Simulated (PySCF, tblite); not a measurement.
# C6H2BrN2 radical: geometry, infrared bands and EPR parameters

What infrared bands and EPR parameters should C6H2BrN2 radical (`C#Cc1[c]nnc(Br)c1`) show?

Computed with tblite 0.8.0 and PySCF 2.14.0, with density-fitted response routines of our own, on a single molecule in the gas phase. Atoms are numbered from 0 throughout.

## (1) Starting geometry

11 atoms, charge 0, multiplicity 2; geometry from: force field or distance geometry start.

Bonds of the start (Å): C0–C1 1.19, C1–C2 1.44, C2–C3 1.40, C3–N4 1.34, N4–N5 1.37, N5–C6 1.34, C6–Br7 1.90, C6–C8 1.38, C8–C2 1.39, C0–H9 1.08, C8–H10 1.08.

## (2) Relaxing the molecule with GFN2-xTB

The job: settings as JSON, then the geometry in Å.

```
{"job": {"kind": "relax", "xc": "GFN2-xTB", "basis": "xTB"}, "charge": 0, "multiplicity": 2}
C     -2.888400     0.138400     0.801700
C     -1.772500     0.241500     0.396500
C     -0.414900     0.344500    -0.060400
C     -0.033900     1.465200    -0.799800
N      1.226100     1.595200    -1.243900
N      2.145000     0.616300    -0.997600
C      1.792300    -0.472100    -0.290700
Br     3.105500    -1.798200     0.047200
C      0.514500    -0.651400     0.199400
H     -3.904100     0.057000     1.158000
H      0.235900    -1.533700     0.763600
```

Command:

```bash
> OMP_NUM_THREADS=1 python probes_run.py task.json out
```

This one command runs all jobs of the session in turn.

**Question.** This job is followed by: GFN2-xTB harmonic vibrations, gas phase; UKS B3LYP, def2-TZVP-core on Br, pcH-1 on C H N, non-relativistic, mean-field spin-orbit, GIAO. Predict these results of the whole session: strongest single infrared mode (GFN2-xTB); zero-point energy (GFN2-xTB); g(iso) (B3LYP); ⟨S²⟩; largest a(iso); potential on the surface of density 0.002 e/bohr³, 1st and 99th percentile.

**Answer**, as computed:

| quantity | value |
| --- | --- |
| strongest single infrared mode (GFN2-xTB) | 1429 cm⁻¹, 117 km/mol |
| zero-point energy (GFN2-xTB) | 37.2 kcal/mol |
| g(iso) (B3LYP) | 2.00202 |
| ⟨S²⟩ | 0.755 (exact 0.75) |
| largest a(iso) | 13C on C3, 631.4 MHz |
| potential on the surface of density 0.002 e/bohr³, 1st and 99th percentile | -1.44 V and 1.87 V |

**Reading.** Over 32 steps the energy fell by 0.385 eV; of the close pairs, C3–N4 changed most, 1.342 to 1.262 Å. All 27 modes are real, so the xTB geometry is a minimum. The strongest single mode, at 1429 cm⁻¹, is carried by C2, C8, C6. GFN2-xTB is a fitted tight-binding method: band positions and strengths are rough. Its intensities can rank the bands wrongly. C3 carries the largest spin population, 0.83 e. The isotropic g lies 0.3 ppt below the free-electron value. The hyperfine terms hold no scalar relativity, which the heavier nuclei need. The conformer search found further structures of the same energy, which may be mirror or relabelled copies of this one.

Wall time with 11 atoms in the input: PySCF, 3 min, on one thread of Arm Neoverse V2. The hosts were shared with other jobs, which can slow a run.
